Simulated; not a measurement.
# Si4Ru: what a guessed cell relaxes into, part 3 of 4

Aim: relax a trial structure of Si4Ru and see where it ends.

DFT PBE, scalar-relativistic, plane waves, PAW.

## 4. Spin check on a coarse mesh

input.yaml reads:

```yaml
crystal:
  lattice:
    - [-2.7621567251, 2.7621567251, 2.7621567251]
    - [2.7621567251, -2.7621567251, 2.7621567251]
    - [2.7621567251, 2.7621567251, -2.7621567251]
  atoms:
    - { symbol: Si, position: [0.5, 0.5, 0.5] }
    - { symbol: Si, position: [0.5, 0.0, 0.0] }
    - { symbol: Si, position: [0.0, 0.0, 0.5] }
    - { symbol: Si, position: [0.0, 0.5, 0.0] }
    - { symbol: Ru, position: [0.0, 0.0, 0.0], spin: 1.0 }
basis:
  ecutwfc: 420
kpoints:
  mp_grid: { grid: [4, 4, 4] }
hamiltonian:
  xc: pbe
scf:
  occupations: { method: gaussian, width: 0.1 }
  lower_state_search: "off"
output:
  forces: true
  stress: true
  eigenvalues: true
  populations: true
magnetization:
  spin_polarized: true
```

Launch:

```console
dft run input.yaml --threads 1 --pin off --max-ram 2560MiB --backend cpu --events-out ev --progress --plain --runs-dir out
```

The program printed (excerpt; [...] marks lines left out):

```text
[...]
SCF converged after 18 iterations
Magnetization: 0.0000 μB (16.0000 up, 16.0000 down)
Absolute magnetization: 0.0000 μB (∫|ρ↑−ρ↓|, with the PAW one-centre terms)
Spin contamination: 0.0000 ħ² per cell (⟨S²⟩ above its minimum at these occupations)
[...]
        0.000000      -0.339935       0.000000
       -0.000000       0.000000      -0.339935
  P = ⅓ Tr σ = -0.3399 GPa (-3.399 kbar)
--- Band table (eV; the first three rows and the last of 16) ---
[... band rows left out ...]
[...]
--- Löwdin populations: 5 sites ---
  site symbol       q [e]    m [muB]
     0     Si      3.9028     0.0000
     1     Si      3.9028     0.0000
     2     Si      3.9028     0.0000
     3     Si      3.9028     0.0000
     4     Ru     16.0674     0.0000
  spilling = 0.010041 (of n_electrons = 32.000000)
```

Run time: 5 s. Hardware: 1 thread of Intel Xeon Platinum 8259CL at 2.50GHz (Skylake/Cascade Lake), shared host; peak memory 0.39 GiB.

By site:

```tsv
atom	Löwdin electrons
Si1	3.90
Si2	3.90
Si3	3.90
Si4	3.90
Ru5	16.07
```

The Löwdin counts miss 0.32 of the 32 electrons, which the atomic orbitals do not span, so they are no charges.

The same cell is solved with trial moments on Ru. The largest site moment that stays is 0.00 μB and the cell's total 0.00 μB. The workflow keeps spin only above 0.25 μB on a site, so the next run goes without spin.

## 5. Full relaxation

The end of the coarse run is made exact in the group found at a tolerance of 0.06 Å and reduced to its primitive cell.

input.yaml reads:

```yaml
crystal:
  lattice:
    - [-2.7621567251, 2.7621567251, 2.7621567251]
    - [2.7621567251, -2.7621567251, 2.7621567251]
    - [2.7621567251, 2.7621567251, -2.7621567251]
  atoms:
    - { symbol: Si, position: [0.5, 0.5, 0.5] }
    - { symbol: Si, position: [0.5, 0.0, 0.0] }
    - { symbol: Si, position: [0.0, 0.0, 0.5] }
    - { symbol: Si, position: [0.0, 0.5, 0.0] }
    - { symbol: Ru, position: [0.0, 0.0, 0.0] }
basis:
  ecutwfc: 420
kpoints:
  mp_grid: { grid: [10, 10, 10] }
hamiltonian:
  xc: pbe
scf:
  occupations: { method: gaussian, width: 0.1 }
output:
  forces: true
  stress: true
  eigenvalues: true
  write_density: true
  write_potential: true
  elf: true
  volumetric_format: npy
relax:
  adjacent_minimum: "off"
  f_tol: 0.01
  max_steps: 80
  cell: { stress_tol: 0.05 }
```

Launch:

```console
dft run input.yaml --threads 1 --pin off --max-ram 2560MiB --backend cpu --events-out ev --progress --plain --runs-dir out
```

The program printed:

```text
Warning: RAYON_NUM_THREADS=1 ignored (pool sized by the plan → 1); use --threads N
[... 9 set-up lines as earlier in the session ...]
Crystal: 5 atoms, lattice volume = 84.296 Å³
Basis set: ecut = 420 eV, 1601 PW (Γ), exchange–correlation on 64×64×64 points (8 copies of the dense FFT grid, shifted against one another)
Bands: 21, of which v1, the nominal top of the filled ones, is band 16 counted from 1 (15 counted from 0)
Symmetry: 48 space group operations
Space group: Im-3m (ITA 229), of the structure as read, at distance tolerance 4.4e-5 Å
k-points: 47 of 1000
[... 8 set-up lines as earlier in the session ...]
SCF iter   1: F=—  HF=-8420.545219 eV  |F-HF|=—  |Δ(HF+E_count)|=         —  Δρ=8.46e-3  dr2=3.15e-2  ethr=1.77e-3  ⟨swp⟩=5.9  Hψ=5052  notcnv=0
preconditioner: auto → Kerker (q_TF=auto, 2.322 Å⁻¹)  [metal: Δε(μ)=0.012 eV  Ē_g=7.013 eV  σ=0.100 eV  W_gap=0.07  n_scr=18 (ndim 8)  ℏωp=19.8 eV  f_vac=0.000  D(μ)=2.83/eV (n_scr^D=18)]
SCF iter   2: F=—  HF=-8420.542774 eV  |F-HF|=—  |Δ(HF+E_count)|=   2.45e-3  Δρ=4.48e-3  dr2=9.55e-3  ethr=9.84e-5  ⟨swp⟩=1.0  Hψ=1365  notcnv=0
SCF iter   3: F=—  HF=-8420.542206 eV  |F-HF|=—  |Δ(HF+E_count)|=   5.68e-4  Δρ=5.86e-4  dr2=4.26e-4  ethr=2.98e-5  ⟨swp⟩=2.0  Hψ=1653  notcnv=0
SCF iter   4: F=—  HF=-8420.542286 eV  |F-HF|=—  |Δ(HF+E_count)|=   7.95e-5  Δρ=2.28e-4  dr2=7.40e-5  ethr=1.33e-6  ⟨swp⟩=2.5  Hψ=1557  notcnv=0
SCF iter   5: F=—  HF=-8420.542234 eV  |F-HF|=—  |Δ(HF+E_count)|=   5.18e-5  Δρ=6.25e-5  dr2=6.78e-6  ethr=2.31e-7  ⟨swp⟩=2.5  Hψ=1516  notcnv=0
SCF iter   6: F=-8420.542235 eV  HF=-8420.542235 eV  |F-HF|=6.22e-9  |Δ(HF+E_count)|=   6.64e-7  Δρ=7.78e-6  dr2=2.99e-8  ethr=3.13e-10  ⟨swp⟩=9.9  Hψ=7721  notcnv=0
SCF 1 converged in 6 iterations: F = -8420.542235 eV  dr2 = 2.99e-8
relax step   1: F+E_penalty+E_count = -8420.54223452 eV  Δ(F+E_penalty+E_count) = +0.000e0 eV  max|allowed force component| = 1.810e-30 eV/Å  Δτ_max = 0.0000 Å  P = -1.044 GPa  Ω = 84.296 Å³  (6 SCF iters, dr2 threshold 1.00e-7 eV, accepted)
Crystal: 5 atoms, lattice volume = 83.637 Å³
[... 2 set-up lines as earlier in the session ...]
iter 1 solved again at ethr=4.00e-7 eV; its pass at ethr=3.10e-3 eV (dr2=1.28e-4 eV) is discarded
SCF iter   1: F=—  HF=-8420.544848 eV  |F-HF|=—  |Δ(HF+E_count)|=         —  Δρ=4.32e-4  dr2=1.47e-4  ethr=4.00e-7  ⟨swp⟩=2.1  Hψ=5656  notcnv=0
preconditioner: auto → Kerker (q_TF=auto, 2.325 Å⁻¹)  [metal: Δε(μ)=0.036 eV  Ē_g=7.048 eV  σ=0.100 eV  W_gap=0.20  n_scr=18 (ndim 8)  ℏωp=19.9 eV  f_vac=0.000  D(μ)=2.88/eV (n_scr^D=18)]
SCF iter   2: F=—  HF=-8420.544759 eV  |F-HF|=—  |Δ(HF+E_count)|=   8.88e-5  Δρ=2.35e-4  dr2=4.13e-5  ethr=4.00e-7  ⟨swp⟩=1.0  Hψ=997  notcnv=0
SCF iter   3: F=—  HF=-8420.544751 eV  |F-HF|=—  |Δ(HF+E_count)|=   7.40e-6  Δρ=5.12e-5  dr2=3.58e-6  ethr=1.29e-7  ⟨swp⟩=2.0  Hψ=1546  notcnv=0
iter 4 did not close the SCF: its close was put off for the readings that it lacked (scf_convergence_deferred on its scf_iter line)
SCF iter   4: F=-8420.544751 eV  HF=-8420.544751 eV  |F-HF|=5.35e-8  |Δ(HF+E_count)|=   2.51e-8  Δρ=1.34e-5  dr2=2.38e-7  ethr=1.12e-8  ⟨swp⟩=2.2  Hψ=1555  notcnv=0
iter 5 did not close the SCF: its close was put off for the readings that it lacked (scf_convergence_deferred on its scf_iter line)
SCF iter   5: F=-8420.544751 eV  HF=-8420.544751 eV  |F-HF|=3.59e-9  |Δ(HF+E_count)|=   9.22e-8  Δρ=3.10e-6  dr2=9.24e-9  ethr=7.42e-10  ⟨swp⟩=2.1  Hψ=1530  notcnv=0
SCF iter   6: F=-8420.544751 eV  HF=-8420.544751 eV  |F-HF|=1.82e-12  |Δ(HF+E_count)|=   4.85e-9  Δρ=3.30e-7  dr2=6.90e-11  ethr=2.89e-11  ⟨swp⟩=5.3  Hψ=5748  notcnv=0
SCF 2 converged in 6 iterations: F = -8420.544751 eV  dr2 = 6.90e-11
relax step   2: F+E_penalty+E_count = -8420.54475142 eV  Δ(F+E_penalty+E_count) = -2.517e-3 eV  max|allowed force component| = 1.645e-29 eV/Å  Δτ_max = 0.0000 Å  P = -0.096 GPa  Ω = 83.637 Å³  energy of the carried Pulay correction = +1.612e-4 eV  (6 SCF iters, dr2 threshold 5.00e-7 eV, accepted)
Crystal: 5 atoms, lattice volume = 83.571 Å³
iter 1 solved again at ethr=3.83e-9 eV; its pass at ethr=3.10e-3 eV (dr2=1.23e-6 eV) is discarded
SCF iter   1: F=—  HF=-8420.544851 eV  |F-HF|=—  |Δ(HF+E_count)|=         —  Δρ=4.35e-5  dr2=1.47e-6  ethr=3.83e-9  ⟨swp⟩=2.1  Hψ=5583  notcnv=0
preconditioner: auto → Kerker (q_TF=auto, 2.325 Å⁻¹)  [metal: Δε(μ)=0.036 eV  Ē_g=7.052 eV  σ=0.100 eV  W_gap=0.20  n_scr=18 (ndim 8)  ℏωp=19.9 eV  f_vac=0.000  D(μ)=2.88/eV (n_scr^D=18)]
SCF iter   2: F=—  HF=-8420.544787 eV  |F-HF|=—  |Δ(HF+E_count)|=   6.35e-5  Δρ=2.40e-5  dr2=4.31e-7  ethr=3.83e-9  ⟨swp⟩=1.0  Hψ=997  notcnv=0
SCF iter   3: F=—  HF=-8420.544787 eV  |F-HF|=—  |Δ(HF+E_count)|=   7.42e-8  Δρ=5.01e-6  dr2=3.56e-8  ethr=1.35e-9  ⟨swp⟩=2.0  Hψ=1546  notcnv=0
iter 4 did not close the SCF: its close was put off for the readings that it lacked (scf_convergence_deferred on its scf_iter line)
SCF iter   4: F=-8420.544787 eV  HF=-8420.544787 eV  |F-HF|=6.26e-10  |Δ(HF+E_count)|=   1.41e-9  Δρ=1.34e-6  dr2=2.31e-9  ethr=1.11e-10  ⟨swp⟩=2.3  Hψ=1556  notcnv=0
iter 5 did not close the SCF: its close was put off for the readings that it lacked (scf_convergence_deferred on its scf_iter line)
SCF iter   5: F=-8420.544787 eV  HF=-8420.544787 eV  |F-HF|=3.64e-11  |Δ(HF+E_count)|=  9.35e-10  Δρ=3.34e-7  dr2=1.09e-10  ethr=7.22e-12  ⟨swp⟩=2.1  Hψ=1534  notcnv=0
SCF iter   6: F=-8420.544787 eV  HF=-8420.544787 eV  |F-HF|=0.00e0  |Δ(HF+E_count)|=  5.28e-11  Δρ=3.15e-8  dr2=7.12e-13  ethr=1.00e-12  ⟨swp⟩=4.1  Hψ=4935  notcnv=0
SCF 3 converged in 6 iterations: F = -8420.544787 eV  dr2 = 7.12e-13
relax step   3: F+E_penalty+E_count = -8420.54478734 eV  Δ(F+E_penalty+E_count) = -3.593e-5 eV  max|allowed force component| = 1.006e-29 eV/Å  Δτ_max = 0.0000 Å  P = +0.001 GPa  Ω = 83.571 Å³  energy of the carried Pulay correction = +1.775e-4 eV  (6 SCF iters, accepted)
[... 1 set-up line as earlier in the session ...]
iter 1 solved again at ethr=2.40e-7 eV; its pass at ethr=3.10e-3 eV (dr2=7.68e-5 eV) is discarded
SCF iter   1: F=—  HF=-8420.544686 eV  |F-HF|=—  |Δ(HF+E_count)|=         —  Δρ=1.35e-5  dr2=2.77e-8  ethr=2.40e-7  ⟨swp⟩=3.0  Hψ=7668  notcnv=0
eigensolver tolerance schedule: the retry pair's looser diagonalisation over-reported the residual by 2770.32 of it (diagonalisation noise at 0.27 of the residual, at the tolerance the schedule requests for it); recorded, not acted on — ethr = c·dr2/N_el stays at c = 1.0e-1
SCF iter   2: F=—  HF=-8420.544623 eV  |F-HF|=—  |Δ(HF+E_count)|=   6.22e-5  Δρ=6.55e-6  dr2=5.48e-9  ethr=8.66e-11  ⟨swp⟩=2.9  Hψ=1990  notcnv=0
SCF iter   3: F=—  HF=-8420.544623 eV  |F-HF|=—  |Δ(HF+E_count)|=   8.41e-9  Δρ=1.65e-6  dr2=3.21e-10  ethr=1.71e-11  ⟨swp⟩=3.0  Hψ=1739  notcnv=0
iter 4 did not close the SCF: its close was put off for the readings that it lacked (scf_convergence_deferred on its scf_iter line)
SCF iter   4: F=-8420.544623 eV  HF=-8420.544623 eV  |F-HF|=1.82e-12  |Δ(HF+E_count)|=  6.62e-10  Δρ=8.09e-8  dr2=3.71e-12  ethr=1.00e-12  ⟨swp⟩=2.0  Hψ=1666  notcnv=0
iter 5 did not close the SCF: its close was put off for the readings that it lacked (scf_convergence_deferred on its scf_iter line)
SCF iter   5: F=-8420.544623 eV  HF=-8420.544623 eV  |F-HF|=1.82e-12  |Δ(HF+E_count)|=  1.82e-12  Δρ=1.70e-8  dr2=2.62e-13  ethr=1.00e-12  ⟨swp⟩=1.0  Hψ=987  notcnv=0
iter 6 did not close the SCF: its close was put off for the readings that it lacked (scf_convergence_deferred on its scf_iter line)
SCF iter   6: F=-8420.544623 eV  HF=-8420.544623 eV  |F-HF|=5.46e-12  |Δ(HF+E_count)|=  3.64e-12  Δρ=3.05e-9  dr2=4.77e-15  ethr=1.00e-12  ⟨swp⟩=1.0  Hψ=987  notcnv=0
iter 7 did not close the SCF: its close was put off for the readings that it lacked (scf_convergence_deferred on its scf_iter line)
SCF iter   7: F=-8420.544623 eV  HF=-8420.544623 eV  |F-HF|=0.00e0  |Δ(HF+E_count)|=  1.82e-12  Δρ=9.41e-10  dr2=2.58e-16  ethr=1.00e-12  ⟨swp⟩=1.0  Hψ=987  notcnv=0
SCF iter   8: F=-8420.544623 eV  HF=-8420.544623 eV  |F-HF|=0.00e0  |Δ(HF+E_count)|=    0.00e0  Δρ=2.96e-10  dr2=1.18e-16  ethr=1.00e-12  ⟨swp⟩=2.0  Hψ=2861  notcnv=0
SCF 4 converged in 8 iterations: F = -8420.544623 eV  dr2 = 1.18e-16
relax step   4: F+E_penalty+E_count = -8420.54462349 eV  Δ(F+E_penalty+E_count) = +1.639e-4 eV  max|allowed force component| = 7.889e-30 eV/Å  Δτ_max = 0.0000 Å  P = +0.001 GPa  Ω = 83.571 Å³  stress off target by 5.10e-4 GPa  SCF on the basis re-selected at this cell (its energy is not comparable with the rows above)  (8 SCF iters)
basis re-selected at this cell: Δ(F+E_penalty+E_count) = +1.639e-4 eV, ΔP = -0.001 GPa vs the last step (what re-selecting the basis moved, of the pressure what is left beyond the Pulay correction that the steps carried, after the strain that the cell walked since its last selection, with what the two solves' SCF thresholds leave and, on support functions, any second-order correction that the steps lacked; it is no measure of the basis error at this ecutwfc). This SCF's stress stands 5.10e-4 GPa from its target on what of the cell is left free (relax.cell.stress_tol is 5.00e-2 GPa) and its largest allowed force component is 7.89e-30 eV/Å (relax.f_tol is 1.00e-2 eV/Å): within both
SCF converged after 8 iterations
Free energy (F): -8420.544623 eV
Harris-Foulkes:  -8420.544623 eV  (|F-HF|=0.00e0)
Internal energy: -8420.530240 eV  (E = F + TS)
E sigma→0 (E₀):  -8420.537432 eV
Entropy (-TS):   -0.014384 eV (-2.877 meV/atom)
Fermi energy:    10.738284 eV
--- Per-component energies (eV) ---
  E_band       = -182.608948
  E_kinetic    = 681.359724
  E_local      = -2674.699460  (includes V_loc(G=0)·N_el)
  E_nonlocal   = 444.646721
  E_hartree    = 1013.310433
  E_xc         = -412.767007
  E_vxc        = -428.406708  (∫ρ·V_xc dr)
  E_paw        = -5511.651261  (= ΣΔE_a)
  E_vpaw       = -232.129965  (= ΣTr[D̂ρ^β])
  E_aug_tail   = -0.000126  (compensation charges beyond the density's cutoff)
  E_ewald      = -1960.729264
  E_smearing   = -0.014384  (= −TS)
  E_closure    = 0.000000  (closes the sum)
  Σ components = -8420.544623   (vs F -8420.544623, Δ=0.00e0)
--- Forces (eV/Å), atoms counted from 1 ---
  atom   1  Si    -0.00000000     0.00000000    -0.00000000
  atom   2  Si    -0.00000000     0.00000000    -0.00000000
  atom   3  Si    -0.00000000    -0.00000000     0.00000000
  atom   4  Si    -0.00000000    -0.00000000    -0.00000000
  atom   5  Ru    -0.00000000     0.00000000     0.00000000
  max |Σ_I F_I| component: 1.58e-29 eV/Å
--- Stress (GPa, compression-positive) ---
        0.000510      -0.000000       0.000000
        0.000000       0.000510      -0.000000
       -0.000000       0.000000       0.000510
  P = ⅓ Tr σ = 0.0005 GPa (0.005 kbar)
--- Band table (eV; the first three rows and the last of 47) ---
  k-point 0: bands = ["-62.2673", "-32.4029", "-32.4029", "-32.4029", "-1.7891", "3.5484", "3.5484", "3.5484", "7.2973", "7.2973", "7.3030", "7.3030", "7.3030", "7.6837", "7.6837", "7.6837", "11.3538", "11.3538", "11.3538", "12.4213", "13.6535"]
  k-point 1: bands = ["-62.2673", "-32.4032", "-32.4030", "-32.4029", "-1.6923", "3.4108", "3.4520", "3.5894", "6.8681", "6.9154", "7.0844", "7.1684", "7.2834", "7.9112", "7.9635", "8.2407", "11.3721", "11.4970", "11.5261", "12.8219", "13.5943"]
  k-point 2: bands = ["-62.2672", "-32.4041", "-32.4035", "-32.4029", "-1.4052", "2.9781", "3.2305", "3.7068", "6.1556", "6.5390", "6.8313", "6.8630", "7.1724", "8.4388", "8.5033", "8.9586", "11.4394", "11.5078", "11.9958", "13.2975", "13.7271"]
  k-point 46: bands = ["-62.2666", "-32.4064", "-32.4064", "-32.4064", "1.9712", "1.9712", "1.9712", "3.7984", "4.0212", "4.0212", "5.6391", "5.6391", "5.6391", "10.0720", "10.1057", "10.1057", "13.0205", "13.0205", "13.0205", "15.1908", "15.1908"]
--- Relaxed structure (3 steps of the walk, 3 accepted, 1 SCFs on fresh bases) ---
  F+E_penalty+E_count = -8420.54462349 eV   max|allowed force component| = 7.889e-30 eV/Å   (the final SCF, on the basis selected at the relaxed cell)
  cell:  # Å, volume = 83.5709 Å³
    - [-2.754217809715572, 2.754217809715572, 2.754217809715572]
    - [2.754217809715572, -2.754217809715572, 2.754217809715572]
    - [2.754217809715572, 2.754217809715572, -2.754217809715572]
  atoms:
    - { symbol: Si, position: [0.49999999999999994, 0.49999999999999994, 0.49999999999999994] }
    - { symbol: Si, position: [0.49999999999999994, 0.0, 0.0] }
    - { symbol: Si, position: [0.0, 0.0, 0.49999999999999994] }
    - { symbol: Si, position: [0.0, 0.49999999999999994, 0.0] }
    - { symbol: Ru, position: [-6.718350670120325e-37, 1.2528816114303615e-36, 9.442006346940868e-37] }
```

Run time: 24 s. Hardware: 1 thread of Intel Xeon Platinum 8259CL at 2.50GHz (Skylake/Cascade Lake), shared host; peak memory 0.46 GiB.

Step by step:

```
step  energy from step 1 (eV/cell)  largest force component (eV/Å)  pressure (GPa)  volume (Å³)
   1                        0.0000                          0.0000           -1.04        84.30
   2                       -0.0025                          0.0000           -0.10        83.64
   3                       -0.0026                          0.0000            0.00        83.57
   4                       -0.0024                          0.0000            0.00        83.57
```

Step 1 is the start. Step 4 repeats the geometry before it on a plane-wave basis chosen anew for that cell, so its energy need not be comparable with the rows above.

Lengths and angles in the start's conventional setting:

|  | before | after | change |
| --- | --- | --- | --- |
| a (Å) | 5.524 | 5.508 | -0.3 % |
| b (Å) | 5.524 | 5.508 | -0.3 % |
| c (Å) | 5.524 | 5.508 | -0.3 % |
| volume (Å³/atom) | 16.86 | 16.71 | -0.9 % |
| shortest distance (Å) | 2.392 | 2.385 | -0.3 % |
| space group (0.01 Å) | Im-3m | Im-3m | same |

Forces and stress were held to the start's 48 operations: a distortion of lower symmetry was not tested.

The maps below are laid out on this run's own conventional cell (a, b, c = 5.508, 5.508, 5.508 Å).

Density in a lattice plane of the grid's cell (edges 5.51 and 5.51 Å, at 0.250 of the third edge), which holds Si.

Ten even steps from '0' (0.04 e/Å³) to '9' (0.41 e/Å³):
```
556678875422122457887665
567899987543234578999876
678998777764446777789987
779973236876567863247997
779851015897779851015897
567863237997779974236876
446777789987678998777764
234578999876567899987543
122457887665556678875422
112346776655555667764321
122457887665556678875422
234578999876567899987543
446777789987678998777764
567863247997779973236876
779851015897779851015897
779974236876567863237997
678998777764446777789987
567899987543234578999876
556678875422122457887665
555667764321112346776655
```
Columns run along the first of these edges and rows up along the second, over one cell in 24 and 20 even steps from the bottom left corner. Atoms in the plane (fractional): Si at (0.25, 0.25), Si at (0.75, 0.25), Si at (0.25, 0.75), Si at (0.75, 0.75).

ELF in the same plane.

Ten even steps from ' ' (0.23) to '@' (0.74):
```
  ..::++##@@@@@@%%**--......--**%%@@@@@@##++::..
::--++##@@@@@@@@%%##**==--==**##%%@@@@@@@@##++--
++**%%%%##++====**##%%##**##%%##**====++##%%%%**
##%%@@%%==::::..--##@@@@%%@@@@##--..::::==%%@@%%
@@@@@@##::--##--::##@@@@@@@@@@##::--##--::##@@@@
%%@@@@##--..::::==%%@@%%##%%@@%%==::::..--##@@@@
**##%%##**====++##%%%%**++**%%%%##++====**##%%##
--==**##%%@@@@@@@@##++--::--++##@@@@@@@@%%##**==
....--**%%@@@@@@##++::..  ..::++##@@@@@@%%**--..
    ::++##%%@@%%**--..      ..--**%%@@%%##++::  
....--**%%@@@@@@##++::..  ..::++##@@@@@@%%**--..
--==**##%%@@@@@@@@##++--::--++##@@@@@@@@%%##**==
**##%%##**====++##%%%%**++**%%%%##++====**##%%##
%%@@@@##--..::::==%%@@%%##%%@@%%==::::..--##@@@@
@@@@@@##::--##--::##@@@@@@@@@@##::--##--::##@@@@
##%%@@%%==::::..--##@@@@%%@@@@##--..::::==%%@@%%
++**%%%%##++====**##%%##**##%%##**====++##%%%%**
::--++##@@@@@@@@%%##**==--==**##%%@@@@@@@@##++--
  ..::++##@@@@@@%%**--......--**%%@@@@@@##++::..
    ..--**%%@@%%##++::      ::++##%%@@%%**--..  
```
Columns run along the first of these edges and rows up along the second, over one cell in 24 and 20 even steps from the bottom left corner. Atoms in the plane (fractional): Si at (0.25, 0.25), Si at (0.75, 0.25), Si at (0.25, 0.75), Si at (0.75, 0.75).

Both are smooth fields of the valence electrons: close to the nuclei they are not physical.

Outside the cores ELF peaks at 0.76 on the Si–Si line, 1.0 Å from Si.

## 6. A further run, with the input changed

input.yaml reads:

```yaml
crystal:
  lattice:
    - [-2.7542178097, 2.7542178097, 2.7542178097]
    - [2.7542178097, -2.7542178097, 2.7542178097]
    - [2.7542178097, 2.7542178097, -2.7542178097]
  atoms:
    - { symbol: Si, position: [0.5, 0.5, 0.5] }
    - { symbol: Si, position: [0.5, 0.0, 0.0] }
    - { symbol: Si, position: [0.0, 0.0, 0.5] }
    - { symbol: Si, position: [0.0, 0.5, 0.0] }
    - { symbol: Ru, position: [0.0, 0.0, 0.0] }
basis:
  ecutwfc: 420
kpoints:
  mp_grid: { grid: [10, 10, 10] }
hamiltonian:
  xc: pbe
scf:
  occupations: { method: gaussian, width: 0.1 }
  convergence: { dr2_threshold: 1.0e-14 }
  max_iter: 80
output:
  forces: true
  eigenvalues: true
  stress: true
```

Launch:

```console
dft run input.yaml --threads 1 --pin off --max-ram 2560MiB --backend cpu --events-out ev --progress --plain --runs-dir out
```

The program printed (excerpt; [...] marks lines left out):

```text
Warning: RAYON_NUM_THREADS=1 ignored (pool sized by the plan → 1); use --threads N
[...]
[... 4 set-up lines as earlier in the session ...]
[...]
Crystal: 5 atoms, lattice volume = 83.571 Å³
[...]
--- Stress (GPa, compression-positive) ---
        0.000510       0.000000       0.000000
       -0.000000       0.000510       0.000000
       -0.000000       0.000000       0.000510
  P = ⅓ Tr σ = 0.0005 GPa (0.005 kbar)
--- Band table (eV; the first three rows and the last of 47) ---
  k-point 0: bands = ["-62.2673", "-32.4029", "-32.4029", "-32.4029", "-1.7891", "3.5484", "3.5484", "3.5484", "7.2973", "7.2973", "7.3030", "7.3030", "7.3030", "7.6837", "7.6837", "7.6837", "11.3538", "11.3538", "11.3538", "12.4213", "13.6535"]
[...]
```

It took 6.5 s on 1 thread of Intel Xeon Platinum 8259CL at 2.50GHz (Skylake/Cascade Lake), shared host; peak memory 0.42 GiB.

## 7. Checking the result

This run ends as converged. That alone doesn't make the input a sound one.

The suspect setting: scf.convergence.dr2_threshold is 1.0e-14. What could go wrong: threshold needlessly tight. Here it did no harm, as the sound run's energy shows (within 1 meV an atom).

The way back: delete scf.convergence.dr2_threshold (the default then holds).

```tsv
run	ending	energy change	pressure (GPa)	gap (eV)	force (eV/Å)	cycles	time
step 5	converged	0	0.0	0.00	0.00	-	24 s
altered	converged	0.0 meV/atom	0.0	0.00	0.00	11	6.5 s
```

With the changed convergence setting the energy agrees within 0.5 meV/atom.

(Continued in part 4 of 4.)
